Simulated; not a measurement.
Born–Oppenheimer molecular dynamics of a periodic cell of 21 atoms, Ta8C5S8 (host Ta2CS2, host structure P-3m1, interstitial C). It starts from a partly relaxed structure (largest force component 0.06 eV/Å).

The calculation used DFT PBE, scalar-relativistic, plane waves, PAW. Settings: accuracy low, cutoff 420 eV, k mesh 2x2x1, fermi-dirac smearing 0.05 eV, spin collinear.

```json
{"ensemble": "NVT, Nosé–Hoover chain", "time step": "1 fs", "steps asked": "300", "set temperature": "900 K", "thermostat": "time constant 50 fs, chain length 5", "seed": "937753"}
```

Frames 10 fs apart, positions in Å.

Velocities at 20.0 fs (Å/ps):

```
Ta -2.97 3.31 0.76
Ta -2.05 0.74 2.27
C 3.76 -0.53 4.71
S 3.75 0.25 1.66
S 1.61 1.35 2.43
Ta 2.01 0.27 0.21
Ta -0.52 -0.64 -3.04
C 5.43 5.19 -1.22
S 3.33 -0.38 2.10
S 4.74 -1.66 0.14
Ta 0.91 -0.54 -0.53
Ta 0.81 -1.29 -1.02
C 0.42 -1.26 -3.13
S -1.41 -0.38 -0.29
S 3.56 -1.54 -0.42
Ta -0.57 -1.15 0.82
Ta -0.86 -0.56 0.14
C -1.37 -8.90 -2.67
S 0.81 1.45 -0.61
S -2.77 -0.27 0.79
C 4.45 6.53 -7.19
```

```xyz
21
Lattice="-3.2868 -5.6928 0.0000 4.9301 -2.8464 0.0000 0.0000 0.0000 8.8237" Properties=species:S:1:pos:R:3 time_fs=20.0 energy_less_start_eV=1.519 T=327
Ta 1.612 -4.715 7.666
Ta -0.040 -3.743 1.240
C -0.035 -5.689 -0.023
S 0.022 -3.911 5.849
S 1.678 -4.690 2.869
Ta -0.010 -1.861 7.642
Ta 3.258 -3.795 1.081
C -1.718 -2.868 -0.027
S 3.339 -3.767 6.112
S 0.172 -1.998 2.608
Ta 3.359 -1.913 7.642
Ta 1.634 -0.990 1.170
C 1.619 -2.840 0.013
S 1.651 -0.767 5.814
S 3.424 -1.912 2.713
Ta -1.648 -4.770 7.800
Ta 1.589 -6.643 1.184
C -0.010 0.044 0.056
S 1.807 -6.709 5.792
S -1.761 -4.728 2.666
C -1.584 -4.706 5.752
21
Lattice="-3.2868 -5.6928 0.0000 4.9301 -2.8464 0.0000 0.0000 0.0000 8.8237" Properties=species:S:1:pos:R:3 time_fs=30.0 energy_less_start_eV=1.348 T=423
Ta 1.583 -4.684 7.675
Ta -0.059 -3.742 1.257
C 0.004 -5.687 0.048
S 0.054 -3.898 5.860
S 1.694 -4.682 2.877
Ta 0.011 -1.859 7.646
Ta 3.254 -3.801 1.053
C -1.636 -2.807 -0.037
S 3.357 -3.772 6.110
S 0.186 -1.987 2.665
Ta 3.367 -1.917 7.637
Ta 1.647 -1.001 1.155
C 1.628 -2.853 -0.047
S 1.645 -0.780 5.808
S 3.432 -1.935 2.727
Ta -1.653 -4.781 7.809
Ta 1.579 -6.644 1.182
C -0.018 -0.069 0.013
S 1.811 -6.686 5.783
S -1.768 -4.737 2.696
C -1.544 -4.657 5.666
21
Lattice="-3.2868 -5.6928 0.0000 4.9301 -2.8464 0.0000 0.0000 0.0000 8.8237" Properties=species:S:1:pos:R:3 time_fs=40.0 energy_less_start_eV=1.201 T=540
Ta 1.556 -4.659 7.684
Ta -0.075 -3.753 1.267
C 0.004 -5.660 0.118
S 0.071 -3.866 5.856
S 1.706 -4.687 2.850
Ta 0.035 -1.860 7.652
Ta 3.251 -3.808 1.034
C -1.570 -2.788 -0.049
S 3.345 -3.781 6.067
S 0.141 -1.929 2.801
Ta 3.373 -1.917 7.633
Ta 1.670 -1.012 1.136
C 1.644 -2.847 -0.107
S 1.661 -0.794 5.797
S 3.388 -1.970 2.767
Ta -1.655 -4.790 7.817
Ta 1.571 -6.637 1.174
C -0.001 -0.128 -0.025
S 1.818 -6.655 5.771
S -1.738 -4.756 2.755
C -1.542 -4.671 5.618
21
Lattice="-3.2868 -5.6928 0.0000 4.9301 -2.8464 0.0000 0.0000 0.0000 8.8237" Properties=species:S:1:pos:R:3 time_fs=50.0 energy_less_start_eV=1.133 T=643
Ta 1.533 -4.642 7.692
Ta -0.087 -3.769 1.277
C -0.038 -5.627 0.122
S 0.062 -3.830 5.841
S 1.710 -4.708 2.787
Ta 0.060 -1.865 7.654
Ta 3.250 -3.812 1.025
C -1.596 -2.845 -0.055
S 3.307 -3.787 6.003
S 0.054 -1.854 2.944
Ta 3.379 -1.913 7.626
Ta 1.698 -1.023 1.119
C 1.663 -2.815 -0.095
S 1.698 -0.796 5.788
S 3.311 -2.004 2.805
Ta -1.652 -4.795 7.820
Ta 1.566 -6.626 1.165
C 0.025 -0.054 -0.007
S 1.835 -6.629 5.761
S -1.682 -4.778 2.808
C -1.575 -4.723 5.662
21
Lattice="-3.2868 -5.6928 0.0000 4.9301 -2.8464 0.0000 0.0000 0.0000 8.8237" Properties=species:S:1:pos:R:3 time_fs=60.0 energy_less_start_eV=1.615 T=519
Ta 1.516 -4.635 7.695
Ta -0.096 -3.785 1.293
C -0.054 -5.632 0.058
S 0.026 -3.802 5.819
S 1.702 -4.740 2.704
Ta 0.082 -1.872 7.651
Ta 3.253 -3.814 1.028
C -1.694 -2.907 -0.044
S 3.257 -3.786 5.949
S -0.053 -1.786 3.034
Ta 3.384 -1.905 7.616
Ta 1.725 -1.033 1.112
C 1.667 -2.803 -0.027
S 1.749 -0.800 5.781
S 3.224 -2.027 2.819
Ta -1.645 -4.797 7.817
Ta 1.563 -6.614 1.160
C 0.030 0.056 0.054
S 1.853 -6.620 5.756
S -1.619 -4.797 2.833
C -1.597 -4.734 5.771
21
Lattice="-3.2868 -5.6928 0.0000 4.9301 -2.8464 0.0000 0.0000 0.0000 8.8237" Properties=species:S:1:pos:R:3 time_fs=70.0 energy_less_start_eV=2.074 T=378
Ta 1.507 -4.634 7.694
Ta -0.101 -3.798 1.314
C -0.007 -5.692 -0.012
S -0.025 -3.787 5.799
S 1.679 -4.773 2.636
Ta 0.098 -1.876 7.646
Ta 3.263 -3.816 1.042
C -1.770 -2.889 -0.022
S 3.208 -3.773 5.925
S -0.161 -1.741 3.042
Ta 3.388 -1.895 7.602
Ta 1.747 -1.039 1.120
C 1.637 -2.846 0.020
S 1.797 -0.813 5.776
S 3.147 -2.032 2.804
Ta -1.638 -4.794 7.813
Ta 1.558 -6.601 1.159
C 0.017 0.060 0.097
S 1.854 -6.630 5.754
S -1.566 -4.811 2.827
C -1.572 -4.685 5.827
21
Lattice="-3.2868 -5.6928 0.0000 4.9301 -2.8464 0.0000 0.0000 0.0000 8.8237" Properties=species:S:1:pos:R:3 time_fs=80.0 energy_less_start_eV=2.071 T=413
Ta 1.505 -4.638 7.686
Ta -0.104 -3.808 1.333
C 0.037 -5.756 -0.026
S -0.065 -3.775 5.784
S 1.645 -4.792 2.624
Ta 0.107 -1.878 7.640
Ta 3.278 -3.816 1.065
C -1.752 -2.809 -0.024
S 3.165 -3.749 5.939
S -0.250 -1.728 2.967
Ta 3.390 -1.885 7.583
Ta 1.762 -1.041 1.138
C 1.589 -2.901 0.015
S 1.831 -0.821 5.778
S 3.095 -2.018 2.777
Ta -1.632 -4.788 7.818
Ta 1.552 -6.591 1.160
C 0.024 -0.046 0.072
S 1.833 -6.657 5.758
S -1.543 -4.822 2.803
C -1.537 -4.647 5.750
21
Lattice="-3.2868 -5.6928 0.0000 4.9301 -2.8464 0.0000 0.0000 0.0000 8.8237" Properties=species:S:1:pos:R:3 time_fs=90.0 energy_less_start_eV=1.879 T=533
Ta 1.511 -4.648 7.671
Ta -0.105 -3.815 1.346
C 0.009 -5.751 0.018
S -0.069 -3.757 5.772
S 1.609 -4.792 2.681
Ta 0.108 -1.878 7.632
Ta 3.294 -3.812 1.091
C -1.657 -2.767 -0.066
S 3.135 -3.723 5.985
S -0.297 -1.752 2.833
Ta 3.391 -1.880 7.560
Ta 1.766 -1.040 1.160
C 1.569 -2.899 -0.013
S 1.845 -0.812 5.787
S 3.086 -1.993 2.763
Ta -1.627 -4.778 7.826
Ta 1.546 -6.589 1.161
C 0.060 -0.131 -0.007
S 1.798 -6.701 5.769
S -1.566 -4.836 2.777
C -1.569 -4.686 5.640
21
Lattice="-3.2868 -5.6928 0.0000 4.9301 -2.8464 0.0000 0.0000 0.0000 8.8237" Properties=species:S:1:pos:R:3 time_fs=100.0 energy_less_start_eV=1.749 T=645
Ta 1.522 -4.663 7.652
Ta -0.103 -3.818 1.350
C -0.055 -5.668 0.076
S -0.054 -3.749 5.764
S 1.581 -4.778 2.789
Ta 0.103 -1.879 7.621
Ta 3.307 -3.804 1.115
C -1.574 -2.803 -0.116
S 3.120 -3.703 6.041
S -0.275 -1.817 2.693
Ta 3.390 -1.875 7.538
Ta 1.759 -1.036 1.180
C 1.609 -2.846 -0.032
S 1.835 -0.794 5.797
S 3.132 -1.966 2.783
Ta -1.623 -4.764 7.832
Ta 1.542 -6.596 1.159
C 0.077 -0.092 -0.067
S 1.758 -6.753 5.785
S -1.641 -4.848 2.759
C -1.616 -4.755 5.602
21
Lattice="-3.2868 -5.6928 0.0000 4.9301 -2.8464 0.0000 0.0000 0.0000 8.8237" Properties=species:S:1:pos:R:3 time_fs=110.0 energy_less_start_eV=1.622 T=764
Ta 1.539 -4.684 7.633
Ta -0.097 -3.820 1.345
C -0.065 -5.592 0.102
S -0.044 -3.767 5.762
S 1.569 -4.758 2.910
Ta 0.092 -1.881 7.609
Ta 3.310 -3.790 1.128
C -1.577 -2.855 -0.116
S 3.130 -3.705 6.084
S -0.168 -1.910 2.612
Ta 3.388 -1.867 7.523
Ta 1.739 -1.032 1.197
C 1.684 -2.808 -0.048
S 1.800 -0.789 5.800
S 3.228 -1.942 2.828
Ta -1.619 -4.747 7.829
Ta 1.539 -6.606 1.155
C 0.033 0.024 -0.051
S 1.725 -6.802 5.799
S -1.754 -4.848 2.750
C -1.614 -4.755 5.657
```

Of the whole run (300 fs, mean temperature of the second half 929 K): The conserved energy stayed within 0.16 meV per atom of its start (net change 0.12 meV per atom), so the integration is sound. A run of 0.3 ps of so small a system gives no equilibrium averages. Limits of this set-up: coarse k mesh, low accuracy level.

The run took 6.9 min on 2 threads of AMD EPYC 9B45 (Zen 5), with other jobs on the host, peak memory 0.92 GiB.
